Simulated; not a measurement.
# BAs: band gap under strain

How does strain move the band edges of BAs in the zincblende structure, and do the functionals agree on it? States: +2.6 % strain along [111] alone; -4.1 % biaxial strain in x and y, free along z; +4.8 % biaxial strain in the (111) plane, free along [111].

Program: an electronic-structure code. PAW datasets, plane waves. The values are computed, spin-unpolarised, and not measurements.

## 1. The structure to begin with

The unstrained cell was relaxed with r2SCAN; in each strained cell the atoms were relaxed again with r2SCAN. Names of k-points are those of the unstrained zone, where strain can split equivalent points. First state: +2.6 % strain along [111] alone.

It is trigonal, R3m (No. 160); a = 3.383 Å, c = 8.505 Å in the conventional setting, 14.05 Å³ an atom. B has 4 As at 2.08–2.12 Å; As has 4 B at 2.08–2.12 Å.

Coordinates:

```cif
data_structure
_symmetry_space_group_name_H-M 'R3m:H'
_symmetry_Int_Tables_number 160
_cell_length_a 3.3826
_cell_length_b 3.3826
_cell_length_c 8.5052
_cell_angle_alpha 90.000
_cell_angle_beta 90.000
_cell_angle_gamma 120.000
_cell_volume 84.28
loop_
_atom_site_label
_atom_site_type_symbol
_atom_site_symmetry_multiplicity
_atom_site_Wyckoff_symbol
_atom_site_fract_x
_atom_site_fract_y
_atom_site_fract_z
_atom_site_occupancy
B1 B 3 a 0.66667 0.33333 0.33279 1
As1 As 3 a 0.66667 0.33333 0.08388 1
```

## 2. +2.6 % strain along [111] alone: PBE

The input, input.yaml:

```yaml
crystal:
  lattice:
    - [0.0422563277, 2.4341239314, 2.4341239314]
    - [2.4341239314, 0.0422563277, 2.4341239314]
    - [2.4341239314, 2.4341239314, 0.0422563277]
  atoms:
    - { symbol: B, position: [0.0005476261, 0.0005476261, 0.0005476261] }
    - { symbol: As, position: [0.2494523739, 0.2494523739, 0.2494523739] }
kpoints:
  mp_grid: { grid: [10, 10, 10] }
  band_path:
    path:
      - [0.0, 0.0, 0.0]
      - [-0.5, -0.5, 0.0]
      - [-0.375, -0.375, 0.25]
      - [-0.375, 0.0, 0.375]
      - [0.0, 0.0, 0.5]
      - [-0.5, -0.25, 0.25]
      - [0.0, 0.4, 0.4]
    npoints: 1
hamiltonian:
  xc: pbe
scf:
  occupations: { method: fermi_dirac, width: 0.02 }
  n_extra_bands: 4
output:
  forces: true
  stress: true
  eigenvalues: true
```

Output:

```text
Warning: RAYON_NUM_THREADS=4 ignored (pool sized by the plan → 4); use --threads N
scf.n_extra_bands = 4 over 9 filled bands (N_el = 18.0): the run solves 13 bands
Engine: dft, aarch64-unknown-linux-gnu
Pseudopotentials: kind: paw
Pseudopotential: B, paw, valence charge 3, recommended cutoff 420 eV (normal), B.paw
Pseudopotential: As, paw, valence charge 15, recommended cutoff 420 eV (normal), As.paw
Functional definition: PBE
  parameter kappa = 0.804
  parameter beta = 0.06672455060314922
  exchange = pbe_x(kappa = kappa, mu = beta*pi^2/3)
  correlation = pbe_c(beta = beta)
Crystal: 2 atoms, lattice volume = 28.093 Å³
Basis set: ecut = 420 eV, 537 PW (Γ), exchange–correlation on 48×48×48 points (8 copies of the dense FFT grid, shifted against one another)
Bands: 13, of which v1, the nominal top of the filled ones, is band 9 counted from 1 (8 counted from 0)
Symmetry: 6 space group operations
Space group: R3m (ITA 160), of the structure as read, at distance tolerance 3.0e-5 Å
k-points: 116 of 1000 (time reversal used)
Non-local potential: B, projectors of the file, l = 0: 2, l = 1: 2, l = 2: 1
Non-local potential: As, projectors of the file, l = 0: 2, l = 1: 2, l = 2: 3, l = 3: 1
PAW form: soft (Blöchl's): semilocal exchange-correlation on the pseudo side does not see the compensation charge
PAW one-centre angular grid: B, 110 points (default); XC on 64 Gauss nodes
PAW one-centre angular grid: As, 590 points (default); XC on 64 Gauss nodes
Initial density: superposition of atomic densities (neutral atoms: chi_scale 0, normalization atom), corrected by the library's trained network
Initial wavefunctions: pseudopotential atomic-orbital guess
Functional: x = pbe(κ = 0.804, μ = 0.2195149727645171), c = pbe(β = 0.06672455060314922)
SCF iter   1: F=—  HF=-5012.092277 eV  |F-HF|=—  |Δ(HF+E_count)|=         —  Δρ=7.19e-4  dr2=5.99e-5  ethr=1.77e-3  ⟨swp⟩=6.0  Hψ=8348  notcnv=0
preconditioner: auto → none  [insulator: Δε(μ)=1.138 eV  Ē_g=12.171 eV  σ=0.020 eV  W_gap=1.00  n_scr=8 (ndim 8)  ℏωp=19.8 eV  f_vac=0.001  D(μ)=0.00/eV (n_scr^D=0)  ε∞_Penn≈3.7]
SCF iter   2: F=—  HF=-5012.092373 eV  |F-HF|=—  |Δ(HF+E_count)|=   9.64e-5  Δρ=4.17e-4  dr2=2.57e-5  ethr=3.33e-7  ⟨swp⟩=3.0  Hψ=3822  notcnv=0
SCF iter   3: F=—  HF=-5012.092397 eV  |F-HF|=—  |Δ(HF+E_count)|=   2.38e-5  Δρ=2.32e-4  dr2=3.78e-6  ethr=1.43e-7  ⟨swp⟩=2.5  Hψ=2413  notcnv=0
SCF iter   4: F=—  HF=-5012.092419 eV  |F-HF|=—  |Δ(HF+E_count)|=   2.18e-5  Δρ=4.39e-5  dr2=5.41e-7  ethr=2.10e-8  ⟨swp⟩=2.8  Hψ=2539  notcnv=0
iter 5 did not close the SCF: its close was put off for the readings that it lacked (scf_convergence_deferred on its scf_iter line)
SCF iter   5: F=-5012.092419 eV  HF=-5012.092419 eV  |F-HF|=6.72e-8  |Δ(HF+E_count)|=   7.03e-8  Δρ=1.81e-5  dr2=8.92e-8  ethr=3.00e-9  ⟨swp⟩=2.0  Hψ=2517  notcnv=0
SCF iter   6: F=-5012.092419 eV  HF=-5012.092419 eV  |F-HF|=9.07e-9  |Δ(HF+E_count)|=   1.89e-8  Δρ=6.68e-6  dr2=9.82e-9  ethr=4.96e-10  ⟨swp⟩=2.2  Hψ=5002  notcnv=0
SCF 1 converged in 6 iterations: F = -5012.092419 eV  dr2 = 9.82e-9
NSCF: frozen V_eff on 7 k-points
SCF converged after 6 iterations
Free energy (F): -5012.092419 eV
Harris-Foulkes:  -5012.092419 eV  (|F-HF|=9.07e-9)
Internal energy: -5012.092419 eV  (E = F + TS)
E sigma→0 (E₀):  -5012.092419 eV
Fermi energy:    11.260337 eV
--- Per-component energies (eV) ---
  E_band       = -217.506287
  E_kinetic    = 150.772904
  E_local      = -1720.786155  (includes V_loc(G=0)·N_el)
  E_nonlocal   = -657.845531
  E_hartree    = 950.220810
  E_xc         = -110.949559
  E_vxc        = -117.026235  (∫ρ·V_xc dr)
  E_paw        = -1915.264657  (= ΣΔE_a)
  E_vpaw       = 226.940354  (= ΣTr[D̂ρ^β])
  E_aug_tail   = 0.000006  (compensation charges beyond the density's cutoff)
  E_ewald      = -1708.240239
  E_smearing   = -0.000000  (= −TS)
  E_closure    = 0.000000  (closes the sum)
  Σ components = -5012.092419   (vs F -5012.092419, Δ=0.00e0)
--- Forces (eV/Å), atoms counted from 1 ---
  atom   1  B      0.01311876     0.01311876     0.01311876
  atom   2  As    -0.01311737    -0.01311737    -0.01311737
  max |Σ_I F_I| component: 1.39e-6 eV/Å
--- Stress (GPa, compression-positive) ---
       -1.229134      -2.506993      -2.506993
       -2.506993      -1.229134      -2.506993
       -2.506993      -2.506993      -1.229134
  P = ⅓ Tr σ = -1.2291 GPa (-12.291 kbar)
--- Band table (eV; the first three rows and the last of 116) ---
  k-point 0: bands = ["-25.1260", "-25.1240", "-25.1240", "-25.1046", "-25.1046", "-4.4845", "10.5318", "10.7031", "10.7031", "13.5174", "14.0331", "14.0331", "15.0412"]
  k-point 1: bands = ["-25.1253", "-25.1237", "-25.1233", "-25.1046", "-25.1044", "-4.3223", "9.3344", "10.2537", "10.3999", "13.7430", "14.2063", "14.4223", "16.0060"]
  k-point 2: bands = ["-25.1237", "-25.1229", "-25.1218", "-25.1046", "-25.1038", "-3.8443", "7.0218", "9.6967", "9.8182", "13.5903", "14.8072", "15.1180", "17.6461"]
  k-point 115: bands = ["-25.1227", "-25.1185", "-25.1185", "-25.1036", "-25.1036", "-1.9050", "2.0818", "9.0476", "9.0476", "13.4964", "15.5348", "15.5348", "19.5877"]
```

It took 1.5 s on 4 threads of an Arm CPU, shared host; peak memory 0.35 GiB.

The PBE gap is 1.14 eV and indirect (Γ to (0.00, 0.40, 0.40)), with 2.81 eV as the least direct one.

Levels at the named points, in eV from the top of band v (v: the last filled band by count, c: the next):

| point | v−1 | v | c | c+1 |
| --- | --- | --- | --- | --- |
| Γ | 0.00 | 0.00 | 2.81 | 3.33 |
| X | -4.12 | -3.88 | 1.25 | 1.59 |
| U | -5.82 | -3.32 | 2.16 | 5.17 |
| K | -5.77 | -3.53 | 1.85 | 5.66 |
| L | -1.90 | -1.85 | 2.34 | 4.55 |
| W | -5.35 | -5.06 | 5.15 | 5.70 |

## 3. +2.6 % strain along [111] alone: r2SCAN

input.yaml, as its differences from that of step 2:

```diff
@@ -21,5 +21,5 @@
 hamiltonian:
-  xc: pbe
+  xc: r2scan
 scf:
-  occupations: { method: fermi_dirac, width: 0.02 }
+  occupations: { method: fixed }
   n_extra_bands: 4
```

Output, shortened:

```text
Warning: RAYON_NUM_THREADS=4 ignored (pool sized by the plan → 4); use --threads N
scf.n_extra_bands = 4 over 9 filled bands (N_el = 18.0): the run solves 13 bands
[...]
[... 1 set-up line as earlier in the session ...]
Pseudopotential: B, paw, valence charge 3, recommended cutoff 500 eV (meta_gga), B.paw
Pseudopotential: As, paw, valence charge 15, recommended cutoff 500 eV (meta_gga), As.paw
Functional definition: r2SCAN
[...]
Crystal: 2 atoms, lattice volume = 28.093 Å³
Basis set: ecut = 500 eV, 725 PW (Γ), exchange–correlation on 108×108×108 points (64 copies of the dense FFT grid, shifted against one another)
Bands: 13, of which v1, the nominal top of the filled ones, is band 9 counted from 1 (8 counted from 0)
[... 2 set-up lines as earlier in the session ...]
k-points: 116 of 1000 (time reversal used)
[...]
SCF iter   1: F=—  HF=-5021.299203 eV  |F-HF|=—  |Δ(HF+E_count)|=         —  Δρ=5.87e-3  dr2=1.09e-2  dr2_τ=8.70e-2  ethr=1.77e-3  ⟨swp⟩=4.3  Hψ=7504  notcnv=0  defer=140
[...]
SCF iter   6: F=-5021.321742 eV  HF=-5021.321742 eV  |F-HF|=3.95e-9  |Δ(HF+E_count)|=   2.38e-9  Δρ=7.66e-6  dr2=8.97e-9  dr2_τ=2.40e-10  ethr=2.11e-10  ⟨swp⟩=3.9  Hψ=7499  notcnv=0
[...]
NSCF: frozen V_eff on 7 k-points
SCF converged after 6 iterations
Free energy (F): -5021.321742 eV
[...]
E sigma→0 (E₀):  -5021.321742 eV
Fermi energy:    10.613794 eV
[...]
--- Forces (eV/Å), atoms counted from 1 ---
  atom   1  B      0.00039280     0.00039280     0.00039280
  atom   2  As    -0.00038741    -0.00038741    -0.00038741
[...]
--- Stress (GPa, compression-positive) ---
       -3.400699      -2.598864      -2.598864
       -2.598864      -3.400699      -2.598864
       -2.598864      -2.598864      -3.400699
  P = ⅓ Tr σ = -3.4007 GPa (-34.007 kbar)
--- Band table (eV; the first three rows and the last of 116) ---
  k-point 0: bands = ["-26.0207", "-26.0193", "-26.0193", "-25.9934", "-25.9934", "-5.3259", "10.4335", "10.6138", "10.6138", "13.5894", "14.1084", "14.1084", "15.3714"]
[...]
```

Wall time 3.5 s (4 threads of an Arm CPU, shared host); peak memory 0.45 GiB.

Gap with r2SCAN: 1.32 eV, valence top at Γ, conduction bottom at (0.00, 0.40, 0.40). Least direct gap: 2.98 eV.

Stress along x, y, z: -3.40, -3.40, -3.40 GPa (compression positive); off the diagonal xy, xz, yz: -2.60, -2.60, -2.60 GPa.

## 4. +2.6 % strain along [111] alone: HSE06

input.yaml, as its differences from that of step 3:

```diff
@@ -9,3 +9,3 @@
 kpoints:
-  mp_grid: { grid: [10, 10, 10] }
+  mp_grid: { grid: [6, 6, 6] }
   band_path:
@@ -21,3 +21,3 @@
 hamiltonian:
-  xc: r2scan
+  xc: hse06
 scf:
```

Output, shortened:

```text
Warning: output.stress: scf.convergence.dr2_threshold = 1e-7 eV (the SCF's general default) is looser than the 2e-10 eV advised for a printed stress (1e-10 eV for each atom of the cell: 2). What an SCF threshold leaves in a stress goes as its square root, and in the free energy as the [...]
Warning: output.stress: scf.exx.energy_threshold = 1e-6 eV is looser than the 2e-8 eV advised for a stress under a hybrid functional (1e-8 eV for each atom of the cell: 2). Every SCF of the exchange loop can meet its threshold on dr2 while the loop round them stops early: no threshold on [...]
Warning: RAYON_NUM_THREADS=4 ignored (pool sized by the plan → 4); use --threads N
scf.n_extra_bands = 4 over 9 filled bands (N_el = 18.0): the run solves 13 bands
[...]
[... 3 set-up lines as earlier in the session ...]
Functional definition: HSE06
[...]
davidson cushion auto → on  (no smearing: the cushion is to keep the highest requested band from converging to the state above it; pin scf.eigensolver.cushion to override)
[...]
hybrid outer 2: dexx = +1.767e-7 eV, tail = 1.18e-8 eV, Δε = 1.51e-3 eV (about 5.54e-5 eV left of the loop's levels), ΔF = 1.49e-4 eV/Å (tail 1.73e-4)
NSCF: frozen V_eff on 7 k-points
hybrid SCF converged: 2 outer / 11 inner (+2 warm-up), last move |dexx| = 1.77e-7 eV, tail = 1.18e-8 eV
Stability not checked: this state was not tested for a lower state beside it, because the functional holds exact exchange (a hybrid, or Hartree-Fock), whose exchange loop this test does not read (fock_operator; see scf.lower_state_search)
Free energy (F): -5013.450274 eV
Frozen-core exchange: fock
[...]
E sigma→0 (E₀):  -5013.450274 eV
Fermi energy:    10.322002 eV
[...]
--- Forces (eV/Å), atoms counted from 1 ---
  atom   1  B      0.00533132     0.00533132     0.00533132
  atom   2  As    -0.00535051    -0.00535051    -0.00535051
[...]
--- Stress (GPa, compression-positive) ---
       -4.486565      -2.618244      -2.618244
       -2.618244      -4.486565      -2.618244
       -2.618244      -2.618244      -4.486565
  P = ⅓ Tr σ = -4.4866 GPa (-44.866 kbar)
--- Band table (eV; the first three rows and the last of 32) ---
  k-point 0: bands = ["-28.9993", "-28.9977", "-28.9977", "-28.9733", "-28.9733", "-6.3936", "10.1508", "10.3220", "10.3220", "13.9579", "14.4961", "14.4961", "15.8158"]
[...]
```

Run time: 22 s. Hardware: 4 threads of an Arm CPU, shared host; peak memory 0.97 GiB.

HSE06 gives an indirect gap of 1.78 eV, from Γ to (0.00, 0.40, 0.40); the least direct gap is 3.64 eV.

## 5. -4.1 % biaxial strain in x and y, free along z: PBE

It is tetragonal, I-4m2 (No. 119); a = 3.245 Å, c = 4.873 Å in the conventional setting, 12.83 Å³ an atom. Near B stand 4 As at 2.03 Å; near As stand 4 B at 2.03 Å. The free direction took +1.88 %.

The input, input.yaml:

```yaml
crystal:
  lattice:
    - [0.0, 2.2945185923, 2.4367486877]
    - [2.2945185923, 0.0, 2.4367486877]
    - [2.2945185923, 2.2945185923, 0.0]
  atoms:
    - { symbol: B, position: [0.0, 0.0, 0.0] }
    - { symbol: As, position: [0.25, 0.25, 0.25] }
kpoints:
  mp_grid: { grid: [10, 10, 10] }
  band_path:
    path:
      - [0.0, 0.0, 0.0]
      - [-0.5, -0.5, 0.0]
      - [-0.375, -0.375, 0.25]
      - [-0.375, 0.0, 0.375]
      - [0.0, 0.0, 0.5]
      - [-0.5, -0.25, 0.25]
      - [0.0, 0.4, 0.4]
    npoints: 1
hamiltonian:
  xc: pbe
scf:
  occupations: { method: fermi_dirac, width: 0.02 }
  n_extra_bands: 4
output:
  forces: true
  stress: true
  eigenvalues: true
```

Output:

```text
Warning: RAYON_NUM_THREADS=4 ignored (pool sized by the plan → 4); use --threads N
scf.n_extra_bands = 4 over 9 filled bands (N_el = 18.0): the run solves 13 bands
[... 9 set-up lines as earlier in the session ...]
Crystal: 2 atoms, lattice volume = 25.658 Å³
Basis set: ecut = 420 eV, 517 PW (Γ), exchange–correlation on 48×48×48 points (8 copies of the dense FFT grid, shifted against one another)
Bands: 13, of which v1, the nominal top of the filled ones, is band 9 counted from 1 (8 counted from 0)
Symmetry: 8 space group operations
Space group: I-4m2 (ITA 119), of the structure as read, at distance tolerance 2.9e-5 Å
k-points: 102 of 1000 (time reversal used)
[... 8 set-up lines as earlier in the session ...]
SCF iter   1: F=—  HF=-5011.981761 eV  |F-HF|=—  |Δ(HF+E_count)|=         —  Δρ=1.28e-3  dr2=3.90e-4  ethr=1.77e-3  ⟨swp⟩=6.0  Hψ=7433  notcnv=0
preconditioner: auto → none  [insulator: Δε(μ)=0.652 eV  Ē_g=12.879 eV  σ=0.020 eV  W_gap=1.00  n_scr=8 (ndim 8)  ℏωp=20.7 eV  f_vac=0.000  D(μ)=0.00/eV (n_scr^D=0)  ε∞_Penn≈3.6]
SCF iter   2: F=—  HF=-5011.982009 eV  |F-HF|=—  |Δ(HF+E_count)|=   2.48e-4  Δρ=6.56e-4  dr2=8.36e-5  ethr=2.16e-6  ⟨swp⟩=2.0  Hψ=3271  notcnv=0
SCF iter   3: F=—  HF=-5011.982027 eV  |F-HF|=—  |Δ(HF+E_count)|=   1.85e-5  Δρ=2.84e-4  dr2=1.43e-5  ethr=4.64e-7  ⟨swp⟩=2.0  Hψ=2235  notcnv=0
SCF iter   4: F=—  HF=-5011.982043 eV  |F-HF|=—  |Δ(HF+E_count)|=   1.55e-5  Δρ=5.63e-5  dr2=5.50e-7  ethr=7.94e-8  ⟨swp⟩=2.0  Hψ=1718  notcnv=0
iter 5 did not close the SCF: its close was put off for the readings that it lacked (scf_convergence_deferred on its scf_iter line)
SCF iter   5: F=-5011.982043 eV  HF=-5011.982043 eV  |F-HF|=5.74e-8  |Δ(HF+E_count)|=   1.94e-7  Δρ=2.05e-5  dr2=8.58e-8  ethr=3.06e-9  ⟨swp⟩=2.0  Hψ=2244  notcnv=0
SCF iter   6: F=-5011.982043 eV  HF=-5011.982043 eV  |F-HF|=1.49e-9  |Δ(HF+E_count)|=   9.16e-8  Δρ=4.20e-6  dr2=4.23e-9  ethr=4.77e-10  ⟨swp⟩=2.1  Hψ=4855  notcnv=0
SCF 1 converged in 6 iterations: F = -5011.982043 eV  dr2 = 4.23e-9
NSCF: frozen V_eff on 7 k-points
SCF converged after 6 iterations
Free energy (F): -5011.982043 eV
Harris-Foulkes:  -5011.982043 eV  (|F-HF|=1.49e-9)
Internal energy: -5011.982043 eV  (E = F + TS)
E sigma→0 (E₀):  -5011.982043 eV
Fermi energy:    12.651524 eV
--- Per-component energies (eV) ---
  E_band       = -195.308855
  E_kinetic    = 154.784005
  E_local      = -1639.968077  (includes V_loc(G=0)·N_el)
  E_nonlocal   = -657.667210
  E_hartree    = 919.745422
  E_xc         = -112.407095
  E_vxc        = -118.948556  (∫ρ·V_xc dr)
  E_paw        = -1915.331528  (= ΣΔE_a)
  E_vpaw       = 226.998128  (= ΣTr[D̂ρ^β])
  E_aug_tail   = 0.000006  (compensation charges beyond the density's cutoff)
  E_ewald      = -1761.137566
  E_smearing   = -0.000000  (= −TS)
  E_closure    = 0.000000  (closes the sum)
  Σ components = -5011.982043   (vs F -5011.982043, Δ=0.00e0)
--- Forces (eV/Å), atoms counted from 1 ---
  atom   1  B      0.00000000    -0.00000000    -0.00000000
  atom   2  As     0.00000000     0.00000000     0.00000000
  max |Σ_I F_I| component: 3.38e-16 eV/Å
--- Stress (GPa, compression-positive) ---
       17.210921       0.000000       0.000000
        0.000000      17.210921       0.000000
        0.000000       0.000000       2.867444
  P = ⅓ Tr σ = 12.4298 GPa (124.298 kbar)
--- Band table (eV; the first three rows and the last of 102) ---
  k-point 0: bands = ["-23.7883", "-23.7778", "-23.7778", "-23.7566", "-23.7508", "-3.8491", "11.6849", "12.3342", "12.3342", "15.3725", "15.3725", "15.7571", "17.5182"]
  k-point 1: bands = ["-23.7873", "-23.7774", "-23.7769", "-23.7567", "-23.7506", "-3.6753", "10.6289", "11.6218", "12.0291", "15.5706", "15.8128", "16.1884", "18.2867"]
  k-point 2: bands = ["-23.7846", "-23.7765", "-23.7748", "-23.7568", "-23.7498", "-3.1614", "8.2202", "10.9175", "11.4695", "15.4571", "16.6418", "16.8036", "19.7911"]
  k-point 101: bands = ["-23.7933", "-23.7597", "-23.7597", "-23.7565", "-23.7508", "0.2948", "2.9246", "8.2031", "8.2031", "13.9605", "14.0664", "24.0497", "24.0497"]
```

Wall time 1.4 s (4 threads of an Arm CPU, shared host); peak memory 0.34 GiB.

The PBE gap is 0.65 eV and indirect (Γ to (0.00, 0.40, 0.40)), with 3.04 eV as the least direct one.

Levels at the named points, in eV from the top of band v (v: the last filled band by count, c: the next):

```csv
point,v−1,v,c,c+1
Γ,0.00,0.00,3.04,3.04
X,-4.13,-4.13,1.63,1.73
U,-6.56,-3.49,2.34,6.19
K,-6.54,-4.12,1.56,5.16
L,-2.53,-1.74,2.56,4.67
W,-6.03,-5.77,5.29,6.16
```

## 6. -4.1 % biaxial strain in x and y, free along z: r2SCAN

input.yaml, as its differences from that of step 5:

```diff
@@ -21,5 +21,5 @@
 hamiltonian:
-  xc: pbe
+  xc: r2scan
 scf:
-  occupations: { method: fermi_dirac, width: 0.02 }
+  occupations: { method: fixed }
   n_extra_bands: 4
```

Output, shortened:

```text
Warning: RAYON_NUM_THREADS=4 ignored (pool sized by the plan → 4); use --threads N
scf.n_extra_bands = 4 over 9 filled bands (N_el = 18.0): the run solves 13 bands
[...]
[... 4 set-up lines as earlier in the session ...]
[...]
Crystal: 2 atoms, lattice volume = 25.658 Å³
Basis set: ecut = 500 eV, 641 PW (Γ), exchange–correlation on 100×100×96 points (64 copies of the dense FFT grid, shifted against one another)
Bands: 13, of which v1, the nominal top of the filled ones, is band 9 counted from 1 (8 counted from 0)
[... 2 set-up lines as earlier in the session ...]
k-points: 102 of 1000 (time reversal used)
[...]
SCF iter   1: F=—  HF=-5021.211849 eV  |F-HF|=—  |Δ(HF+E_count)|=         —  Δρ=5.83e-3  dr2=9.15e-3  dr2_τ=1.14e-1  ethr=1.77e-3  ⟨swp⟩=4.2  Hψ=6615  notcnv=0  defer=164
[...]
SCF iter   6: F=-5021.240742 eV  HF=-5021.240742 eV  |F-HF|=3.45e-9  |Δ(HF+E_count)|=   4.20e-8  Δρ=6.06e-6  dr2=4.18e-9  dr2_τ=2.00e-10  ethr=5.56e-10  ⟨swp⟩=5.7  Hψ=6492  notcnv=0
[...]
NSCF: frozen V_eff on 7 k-points
SCF converged after 6 iterations
Free energy (F): -5021.240742 eV
[...]
E sigma→0 (E₀):  -5021.240742 eV
Fermi energy:    12.268534 eV
[...]
--- Forces (eV/Å), atoms counted from 1 ---
  atom   1  B      0.00000000    -0.00000000     0.00000000
  atom   2  As     0.00000000     0.00000000    -0.00000000
[...]
--- Stress (GPa, compression-positive) ---
       15.520642       0.000000       0.000000
       -0.000000      15.520642       0.000000
       -0.000000       0.000000      -0.015822
  P = ⅓ Tr σ = 10.3418 GPa (103.418 kbar)
--- Band table (eV; the first three rows and the last of 102) ---
  k-point 0: bands = ["-24.6848", "-24.6742", "-24.6742", "-24.6458", "-24.6402", "-4.7122", "11.5794", "12.2685", "12.2685", "15.4362", "15.4362", "15.8588", "17.9164"]
[...]
```

It took 2.5 s on 4 threads of an Arm CPU, shared host; peak memory 0.41 GiB.

r2SCAN gives an indirect gap of 0.81 eV, from Γ to (0.00, 0.40, 0.40); the least direct gap is 3.17 eV.

Stress along x, y, z: 15.52, 15.52, -0.02 GPa (compression positive).

[end of part 1 of 2]
